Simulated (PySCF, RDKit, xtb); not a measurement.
# BSbHO−: a search for the lowest isomer

Task: start from the formula BSbHO− (charge -1), draw up candidate structures, narrow them down in stages, and characterise the one that lies lowest at 298.15 K.

The funnel: GFN2-xTB relaxations, single points with a density functional, relaxations at B3LYP-D3(BJ)/def2-SVPD, harmonic vibrations (at GFN2-xTB), and a last energy at a higher level. All values are calculated.

1 further run of the same task is left out (set aside as unsound or not needed).

## 1. Candidates

All bonding patterns within simple valence rules are listed by program: one Lewis structure each, at most two rings and one unusual centre or charged pair. O–O, O–halogen and N–halogen bonds and N–N–N chains are not drawn. That gives 9 candidates.

| label | SMILES | spin |
| --- | --- | --- |
| c031 | [O-][B]=[SbH] | singlet |
| c068 | [B][O][SbH-] | triplet |
| c424 | [B][Sb-][OH] | singlet |
| c434 | [B][O][SbH-] | singlet |
| c569 | [BH]=[Sb][O-] | singlet |
| c630 | [B]#[SbH][O-] | singlet |
| c658 | O[B-]#[Sb] | singlet |
| c672 | [BH-]1=[Sb][O]1 | singlet |
| c734 | [B][Sb-][OH] | triplet |

Candidates are built by distance geometry, with a force field where one applies, in up to four conformers (letters a to d). 6 starts with atoms placed at random are added, to find patterns that the rules miss.

## 2. Cheap relaxation of all starts

All 17 starts are relaxed the same way. One of them, c569a (enumerated, embedded by distance geometry), in full:

File start.xyz:

```xyz
4
c569a
B     -0.378961     0.406310    -0.783749
O      2.819945    -0.611383    -2.450526
Sb     1.380454     0.551924    -1.693089
H     -1.312065     0.972389    -0.388844
```

Started as:

```bash
xtb start.xyz --gfn 2 --opt --chrg -1
```

Standard output, cut to the lines that bear on the results:

```text
* xtb version 6.7.1
[...]
          :  # basis functions                  19          :
[...]
          :  # electrons                        16          :
[...]
          :  Hamiltonian                  GFN2-xTB          :
[...]
          :  net charge                         -1          :
          :  unpaired electrons                  0          :
[...]
   *** convergence criteria satisfied after 18 iterations ***
[...]
   *** GEOMETRY OPTIMIZATION CONVERGED AFTER 7 ITERATIONS ***
[...]
   *** convergence criteria satisfied after 3 iterations ***
[...]
         ::                     SUMMARY                     ::
         :::::::::::::::::::::::::::::::::::::::::::::::::::::
         :: total energy              -8.110611666496 Eh    ::
         :: gradient norm              0.000149322034 Eh/a0 ::
         :: HOMO-LUMO gap              1.160695452322 eV    ::
         ::.................................................::
         :: SCC energy                -8.144787431864 Eh    ::
         :: -> isotropic ES            0.188486336034 Eh    ::
         :: -> anisotropic ES          0.008626768097 Eh    ::
         :: -> anisotropic XC         -0.002324718632 Eh    ::
         :: -> dispersion             -0.002688169580 Eh    ::
         :: repulsion energy           0.034175765368 Eh    ::
         :: add. restraining           0.000000000000 Eh    ::
         :: total charge              -1.000000000000 e     ::
         :::::::::::::::::::::::::::::::::::::::::::::::::::::
[...]
         8        2.0000           -0.0784786              -2.1355 (HOMO)
         9                         -0.0358238              -0.9748 (LUMO)
[...]
          | TOTAL ENERGY               -8.110611666496 Eh   |
          | GRADIENT NORM               0.000149322034 Eh/α |
          | HOMO-LUMO GAP               1.160695452322 eV   |
           -------------------------------------------------
[...]
```

## 3. The minima found

14 of the 17 relaxations converged; the search merged 4 into others by its test of bonds and energy. 10 distinct structures remain:

| label | start | SMILES after | spin | energy (kcal/mol) | note |
| --- | --- | --- | --- | --- | --- |
| c031a | drawn and random | [O-][B]=[SbH] | singlet | 0.0 |  |
| c658a | drawn | [OH][B][Sb] ‡ | singlet | 45.0 |  |
| c672a | drawn and random | [O][BH][Sb] ‡ | singlet | 89.4 | bonds changed |
| c068b | drawn | [H].[O][B][Sb] ‡ | triplet | 113.9 | fell apart |
| c434a | drawn | [B][O][SbH-] | singlet | 126.8 |  |
| c068a | drawn | [B][O].[H].[Sb] ‡ | triplet | 137.4 | loosely bound |
| c569a | drawn | [BH]=[Sb][O-] | singlet | 162.7 |  |
| c424a | drawn | [B][Sb-][OH] | singlet | 209.3 |  |
| c734b | drawn | [B][Sb-][OH] | triplet | 228.0 |  |
| c734a | drawn | [B][Sb-][OH] | triplet | 228.2 |  |

‡ marks the bonded skeleton alone, with all bonds drawn single: no Lewis structure was assigned that passes a check against the bond lengths.

GFN2-xTB has no spin polarisation, so it can't rank spin states and is rough for open shells.

## 4. Single points on the low minima

A choice of the minima (the low ones first, few conformers of a pattern, up to a cap) and the lowest that fell apart get a single point at r2SCAN-D4/def2-SVPD on the tight-binding geometry, and one at HF/STO-3G for comparison. Some singlets are also tried as triplets at the same geometry (label ending in t). Labels ending in rt stand at geometries of the second relaxation in the next step. The first, c031a:

File job.py:

```python
from pyscf import gto, dft

molecule = gto.M(
    atom='B -0.013673 0.633085 -2.189011; O -0.696847 0.946811 -3.101771; Sb 1.182666 0.086544 -0.590254; H 2.055883 -0.311605 0.577731',
    max_memory=3720,
    ecp={'Sb': 'def2-svp'},
    spin=0,
    basis='def2-svpd',
    charge=-1,
    verbose=3,
)

mf = dft.RKS(molecule)
mf.xc = 'r2scan'
mf = mf.density_fit(auxbasis='def2-universal-jkfit')
mf.grids.level = 3
mf.max_cycle = 100
mf.disp = 'd4'
mf.conv_tol = 1e-09
mf.kernel()
if not mf.converged:
    mf = mf.newton().run(mf.mo_coeff, mf.mo_occ)

etot = mf.e_tot
print('E = %.10f Eh' % etot)
```

Started as:

```bash
OMP_NUM_THREADS=2 python job.py
```

Standard output:

```text
converged SCF energy = -340.887224038462
E = -340.8872240385 Eh
```

Wall time 5.7 s (2 threads of Arm Neoverse V2, shared host); peak memory 0.34 GiB.

Relative energies in kcal/mol, each column from its lowest structure that stays in one piece:

| label | SMILES | spin | GFN2-xTB | HF/STO-3G | r2SCAN-D4/def2-SVPD |
| --- | --- | --- | --- | --- | --- |
| c672at | [O][BH][Sb] ‡ | triplet | – | – | 0.0 |
| c672art | [BH-]1=[Sb][O]1 | triplet | – | – | 9.6 |
| c672a | [O][BH][Sb] ‡ | singlet | 89.4 | 0.0 | 10.0 |
| c068b | [H].[O][B][Sb] ‡ | triplet | 113.9 | 3.6 | 22.1 |
| c031a | [O-][B]=[SbH] | singlet | 0.0 | 8.9 | 36.0 |
| c434a | [B][O][SbH-] | singlet | 126.8 | 46.1 | 40.0 |
| c630art | [B]1[O][SbH]1 ‡ | triplet | – | – | 42.0 |
| c658a | [OH][B][Sb] ‡ | singlet | 45.0 | 66.1 | 42.9 |

‡ marks the bonded skeleton alone, with all bonds drawn single: no Lewis structure was assigned that passes a check against the bond lengths.

## 5. Starts that the search flagged

The search flagged some starts as rearranged, broken or without a Lewis structure after GFN2-xTB; these are relaxed at r2SCAN-D4/def2-SVPD instead (label ending in r). The first, c672ar:

File job.py:

```python
from pyscf import gto, dft
from pyscf.geomopt.geometric_solver import kernel as optimise

molecule = gto.Mole()
molecule.atom = [
    ('B', (0.201018, 0.106197, -1.089084)),
    ('O', (1.034020, 0.050965, -2.376281)),
    ('Sb', (1.864048, 1.438218, -1.458075)),
    ('H', (-0.636362, -0.306846, -0.425137)),
]
molecule.spin = 0
molecule.charge = -1
molecule.max_memory = 3720
molecule.verbose = 3
molecule.ecp = {'Sb': 'def2-svp'}
molecule.basis = 'def2-svpd'
molecule.build()

mf = dft.RKS(molecule)
mf.xc = 'r2scan'
mf = mf.density_fit(auxbasis='def2-universal-jkfit')
mf.max_cycle = 100
mf.conv_tol = 1e-09
mf.grids.level = 3
mf.disp = 'd4'
converged, mol_eq = optimise(mf, maxsteps=120, convergence_set='GAU')
print('converged:', converged)
print(mol_eq.tostring())

mf.reset(mol_eq)
molecule = mol_eq
mf.kernel()
if not mf.converged:
    mf = mf.newton().run(mf.mo_coeff, mf.mo_occ)
energy = mf.e_tot
print(f'total energy: {energy:.8f} hartree')
```

Started as:

```bash
OMP_NUM_THREADS=2 python job.py
```

Standard output:

```text
#|     Arguments passed to driver run_optimizer():      |#
convergence_set           GAU
maxiter                   120
----------------------------------------------------------
Custom engine selected.
Bonds will be generated from interatomic distances less than 1.20 times sum of covalent radii
12 internal coordinates being used (instead of 12 Cartesians)
Internal coordinate system (atoms numbered from 1):
Distance 1-2
Distance 1-3
Distance 1-4
Distance 2-3
Angle 2-1-4
Angle 3-1-4
Angle 1-2-3
Angle 1-3-2
Out-of-Plane 1-2-3-4
Dihedral 4-1-2-3
Dihedral 4-1-3-2
Translation-X 1-4
Translation-Y 1-4
Translation-Z 1-4
Rotation-A 1-4
Rotation-B 1-4
Rotation-C 1-4
> ===== Optimization Info: ====
> Job type: Energy minimization
> Maximum number of optimization cycles: 120
> Initial / maximum trust radius (Angstrom): 0.100 / 0.300
> Convergence Criteria:
> Will converge when all 5 criteria are reached:
>  |Delta-E| < 1.00e-06
>  RMS-Grad  < 3.00e-04
>  Max-Grad  < 4.50e-04
>  RMS-Disp  < 1.20e-03
>  Max-Disp  < 1.80e-03
> === End Optimization Info ===

Geometry optimization cycle 1
Cartesian coordinates (Angstrom)
 Atom        New coordinates             dX        dY        dZ
   B   0.201018   0.106197  -1.089084    0.000000  0.000000  0.000000
   O   1.034020   0.050965  -2.376281    0.000000  0.000000  0.000000
  Sb   1.864048   1.438218  -1.458075    0.000000  0.000000  0.000000
   H  -0.636362  -0.306846  -0.425137    0.000000  0.000000  0.000000

WARN: Mole.unit (angstrom) is changed to Bohr

converged SCF energy = -340.856873545918
--------------- DFRKS_Scanner gradients ---------------
         x                y                z
0 B    -0.0890006939    -0.0453257891     0.0594719250
1 O     0.1139794443     0.1262621183     0.0279596412
2 Sb    -0.0502838028    -0.1027447868    -0.0831814387
3 H     0.0253566427     0.0216705005    -0.0043109478
----------------------------------------------
cycle 1: E = -340.856873546  dE = -340.857  norm(grad) = 0.253698
Step    0 : Gradient = 1.268e-01/1.724e-01 (rms/max) Energy = -340.8568735459
Hessian Eigenvalues: 2.35843e-02 5.00000e-02 5.00000e-02 ... 2.18700e-01 2.85425e-01 2.90940e-01

Geometry optimization cycle 2
Cartesian coordinates (Angstrom)
 Atom        New coordinates             dX        dY        dZ
   B   0.259463   0.143089  -1.119895    0.058445  0.036892 -0.030811
   O   0.932325  -0.052518  -2.386729   -0.101695 -0.103483 -0.010448
  Sb   1.882529   1.504408  -1.383643    0.018481  0.066190  0.074432
   H  -0.612235  -0.304728  -0.457553    0.024127  0.002118 -0.032416
converged SCF energy = -340.915602317205
--------------- DFRKS_Scanner gradients ---------------
         x                y                z
0 B    -0.0514470588    -0.0134191895     0.0511571419
1 O     0.0577398730     0.0352026678    -0.0290188263
2 Sb    -0.0174490665    -0.0331320492    -0.0242886885
3 H     0.0114025072     0.0113991141     0.0021133351
----------------------------------------------
cycle 2: E = -340.915602317  dE = -0.0587288  norm(grad) = 0.114524
Step    1 : Displace = 9.847e-02/1.462e-01 (rms/max) Trust = 1.000e-01 (=) Grad = 5.726e-02/7.378e-02 (rms/max) E (change) = -340.9156023172 (-5.873e-02) Quality = 0.994
Hessian Eigenvalues: 2.35832e-02 4.99994e-02 5.00000e-02 ... 1.85851e-01 2.88028e-01 3.27706e-01

Geometry optimization cycle 3
Cartesian coordinates (Angstrom)
 Atom        New coordinates             dX        dY        dZ
   B   0.328353   0.174827  -1.153335    0.068890  0.031738 -0.033440
   O   0.792074  -0.121862  -2.296766   -0.140251 -0.069344  0.089963
  Sb   1.914843   1.551646  -1.364089    0.032314  0.047238  0.019554
   H  -0.589950  -0.320574  -0.532100    0.022285 -0.015846 -0.074547
converged SCF energy = -340.933618213774
--------------- DFRKS_Scanner gradients ---------------
         x                y                z
0 B     0.0269850692    -0.0027006726    -0.0455357419
1 O    -0.0089030915     0.0266168151     0.0547173954
2 Sb    -0.0208706119    -0.0246016096    -0.0069552907
3 H     0.0028063718     0.0007773300    -0.0021616881
----------------------------------------------
cycle 3: E = -340.933618214  dE = -0.0180159  norm(grad) = 0.0877101
Step    2 : Displace = 1.108e-01/1.714e-01 (rms/max) Trust = 1.414e-01 (+) Grad = 4.386e-02/6.150e-02 (rms/max) E (change) = -340.9336182138 (-1.802e-02) Quality = 0.895
Hessian Eigenvalues: 2.35549e-02 4.99943e-02 5.00000e-02 ... 1.95560e-01 2.88618e-01 4.22714e-01

Geometry optimization cycle 4
Cartesian coordinates (Angstrom)
 Atom        New coordinates             dX        dY        dZ
   B   0.310186   0.166658  -1.132953   -0.018167 -0.008169  0.020382
   O   0.807577  -0.125812  -2.327443    0.015503 -0.003950 -0.030677
  Sb   1.940886   1.572027  -1.370814    0.026043  0.020381 -0.006724
   H  -0.615900  -0.332701  -0.517034   -0.025951 -0.012127  0.015065
converged SCF energy = -340.937463950858
--------------- DFRKS_Scanner gradients ---------------
         x                y                z
0 B    -0.0058711892    -0.0005706279     0.0071194380
1 O     0.0107975990     0.0097918698    -0.0006371924
2 Sb    -0.0049788166    -0.0091378915    -0.0067504421
3 H     0.0000423716     0.0000127723     0.0003659531
----------------------------------------------
cycle 4: E = -340.937463951  dE = -0.00384574  norm(grad) = 0.0212686
Step    3 : Displace = 3.236e-02/3.478e-02 (rms/max) Trust = 2.000e-01 (+) Grad = 1.063e-02/1.459e-02 (rms/max) E (change) = -340.9374639509 (-3.846e-03) Quality = 0.916
Hessian Eigenvalues: 2.35291e-02 4.99846e-02 4.99994e-02 ... 2.04181e-01 2.87799e-01 4.80485e-01

Geometry optimization cycle 5
Cartesian coordinates (Angstrom)
 Atom        New coordinates             dX        dY        dZ
   B   0.316159   0.165918  -1.137595    0.005973 -0.000740 -0.004642
   O   0.787770  -0.144098  -2.327654   -0.019807 -0.018286 -0.000212
  Sb   1.952345   1.586012  -1.363561    0.011459  0.013985  0.007253
   H  -0.615445  -0.333801  -0.524077    0.000456 -0.001100 -0.007043
converged SCF energy = -340.938423773736
--------------- DFRKS_Scanner gradients ---------------
         x                y                z
0 B    -0.0025584133    -0.0004706927     0.0030340270
1 O     0.0046406806     0.0058471491     0.0021948071
2 Sb    -0.0013596276    -0.0040922567    -0.0044576961
3 H    -0.0007181992    -0.0011561527    -0.0006791704
----------------------------------------------
cycle 5: E = -340.938423774  dE = -0.000959823  norm(grad) = 0.0108303
Step    4 : Displace = 1.728e-02/2.494e-02 (rms/max) Trust = 2.828e-01 (+) Grad = 5.415e-03/7.781e-03 (rms/max) E (change) = -340.9384237737 (-9.598e-04) Quality = 1.461
Hessian Eigenvalues: 2.35665e-02 4.96528e-02 4.99982e-02 ... 1.62699e-01 2.87600e-01 4.89167e-01

Geometry optimization cycle 6
Cartesian coordinates (Angstrom)
 Atom        New coordinates             dX        dY        dZ
   B   0.323330   0.161941  -1.152112    0.007170 -0.003977 -0.014517
   O   0.769099  -0.170738  -2.340343   -0.018670 -0.026640 -0.012688
  Sb   1.952752   1.593778  -1.344317    0.000407  0.007766  0.019244
   H  -0.607249  -0.324596  -0.525101    0.008196  0.009205 -0.001024
converged SCF energy = -340.938980647974
--------------- DFRKS_Scanner gradients ---------------
         x                y                z
0 B     0.0007992346     0.0009228551     0.0003969996
1 O     0.0000548165     0.0017627142     0.0025874825
2 Sb    -0.0001985672    -0.0012003521    -0.0016844580
3 H    -0.0006233835    -0.0013630669    -0.0012492250
----------------------------------------------
cycle 6: E = -340.938980648  dE = -0.000556874  norm(grad) = 0.00442471
Step    5 : Displace = 2.237e-02/3.101e-02 (rms/max) Trust = 3.000e-01 (+) Grad = 2.212e-03/3.131e-03 (rms/max) E (change) = -340.9389806480 (-5.569e-04) Quality = 1.272
Hessian Eigenvalues: 2.35905e-02 4.65772e-02 4.99979e-02 ... 1.68054e-01 2.86967e-01 5.04143e-01

Geometry optimization cycle 7
Cartesian coordinates (Angstrom)
 Atom        New coordinates             dX        dY        dZ
   B   0.324618   0.155643  -1.164367    0.001288 -0.006298 -0.012255
   O   0.763332  -0.185788  -2.353016   -0.005768 -0.015050 -0.012673
  Sb   1.948450   1.594488  -1.329998   -0.004303  0.000711  0.014319
   H  -0.601649  -0.315800  -0.520520    0.005600  0.008796  0.004581
converged SCF energy = -340.93911584789
--------------- DFRKS_Scanner gradients ---------------
         x                y                z
0 B     0.0010555423     0.0013882056     0.0005483928
1 O    -0.0005492540    -0.0000990704     0.0006123294
2 Sb    -0.0001292208    -0.0003288319    -0.0003463948
3 H    -0.0003271342    -0.0008442776    -0.0007780925
----------------------------------------------
cycle 7: E = -340.939115848  dE = -0.0001352  norm(grad) = 0.00238716
Step    6 : Displace = 1.510e-02/1.743e-02 (rms/max) Trust = 3.000e-01 (=) Grad = 1.194e-03/1.828e-03 (rms/max) E (change) = -340.9391158479 (-1.352e-04) Quality = 1.248
Hessian Eigenvalues: 2.35776e-02 3.80010e-02 4.99971e-02 ... 1.63092e-01 2.86637e-01 4.95649e-01

Geometry optimization cycle 8
Cartesian coordinates (Angstrom)
 Atom        New coordinates             dX        dY        dZ
   B   0.323151   0.149398  -1.171827   -0.001467 -0.006245 -0.007460
   O   0.762683  -0.192359  -2.360122   -0.000649 -0.006570 -0.007107
  Sb   1.945154   1.593059  -1.322930   -0.003296 -0.001429  0.007068
   H  -0.599952  -0.311495  -0.516938    0.001697  0.004306  0.003582
converged SCF energy = -340.939143249366
--------------- DFRKS_Scanner gradients ---------------
         x                y                z
0 B     0.0004945555     0.0008521543     0.0004405429
1 O    -0.0003050860    -0.0004442416    -0.0002658573
2 Sb    -0.0000349944     0.0000193113     0.0000985499
3 H    -0.0000971861    -0.0003112392    -0.0002347589
----------------------------------------------
cycle 8: E = -340.939143249  dE = -2.74015e-05  norm(grad) = 0.00130333
Step    7 : Displace = 7.930e-03/9.324e-03 (rms/max) Trust = 3.000e-01 (=) Grad = 6.517e-04/1.079e-03 (rms/max) E (change) = -340.9391432494 (-2.740e-05) Quality = 1.107
Hessian Eigenvalues: 2.36111e-02 3.54964e-02 4.99625e-02 ... 1.45096e-01 2.86599e-01 5.01171e-01

Geometry optimization cycle 9
Cartesian coordinates (Angstrom)
 Atom        New coordinates             dX        dY        dZ
   B   0.321490   0.145513  -1.174468   -0.001661 -0.003885 -0.002641
   O   0.763339  -0.194098  -2.362185    0.000657 -0.001739 -0.002063
  Sb   1.943510   1.591127  -1.321444   -0.001644 -0.001931  0.001486
   H  -0.600790  -0.311440  -0.516320   -0.000838  0.000055  0.000619
converged SCF energy = -340.939147081661
--------------- DFRKS_Scanner gradients ---------------
         x                y                z
0 B     0.0001140253     0.0002815429     0.0001535552
1 O    -0.0000943014    -0.0001988551    -0.0002033250
2 Sb     0.0000325576     0.0000847441     0.0000954116
3 H     0.0000057619    -0.0000505031    -0.0000023536
----------------------------------------------
cycle 9: E = -340.939147082  dE = -3.8323e-06  norm(grad) = 0.00047493
Step    8 : Displace = 2.304e-03/2.905e-03 (rms/max) Trust = 3.000e-01 (=) Grad = 2.375e-04/3.404e-04 (rms/max) E (change) = -340.9391470817 (-3.832e-06) Quality = 0.992
Hessian Eigenvalues: 2.33999e-02 3.28099e-02 4.91391e-02 ... 1.33366e-01 2.86591e-01 5.01344e-01

Geometry optimization cycle 10
Cartesian coordinates (Angstrom)
 Atom        New coordinates             dX        dY        dZ
   B   0.320158   0.142825  -1.175534   -0.001332 -0.002688 -0.001066
   O   0.763693  -0.195211  -2.362865    0.000353 -0.001114 -0.000680
  Sb   1.942321   1.589028  -1.321441   -0.001188 -0.002099  0.000003
   H  -0.602350  -0.313079  -0.517299   -0.001561 -0.001639 -0.000980
converged SCF energy = -340.939147647121
--------------- DFRKS_Scanner gradients ---------------
         x                y                z
0 B    -0.0000314924    -0.0000026937    -0.0000026443
1 O     0.0000063280     0.0000124601    -0.0000391625
2 Sb     0.0000420454     0.0000599129     0.0000269469
3 H     0.0000407170     0.0000476037     0.0000609056
----------------------------------------------
cycle 10: E = -340.939147647  dE = -5.65459e-07  norm(grad) = 0.000128265
Step    9 : Displace = 7.372e-04/9.449e-04 (rms/max) Trust = 3.000e-01 (=) Grad = 6.413e-05/8.737e-05 (rms/max) E (change) = -340.9391476471 (-5.655e-07) Quality = 0.676
Hessian Eigenvalues: 2.33999e-02 3.28099e-02 4.91391e-02 ... 1.33366e-01 2.86591e-01 5.01344e-01
Converged! =D

converged: True
B           0.32015814        0.14282453       -1.17553433
O           0.76369279       -0.19521141       -2.36286536
Sb          1.94232142        1.58902830       -1.32144148
H          -0.60235042       -0.31307890       -0.51729912
converged SCF energy = -340.939147647082
total energy: -340.93914765 hartree
```

It took 52 s on 2 threads of Arm Neoverse V2, shared host; peak memory 0.74 GiB.

Energies at r2SCAN-D4/def2-SVPD after that relaxation, from the lowest structure of the screen (which was not relaxed at this level):

| label | SMILES | spin | energy (kcal/mol) |
| --- | --- | --- | --- |
| c672ar | [BH-]1=[Sb][O]1 | singlet | 3.4 |
| c630ar | [B]1[O][SbH]1 ‡ | singlet | 19.9 |

‡ marks the bonded skeleton alone, with all bonds drawn single: no Lewis structure was assigned that passes a check against the bond lengths.

(Part 1 of 3 ends here.)
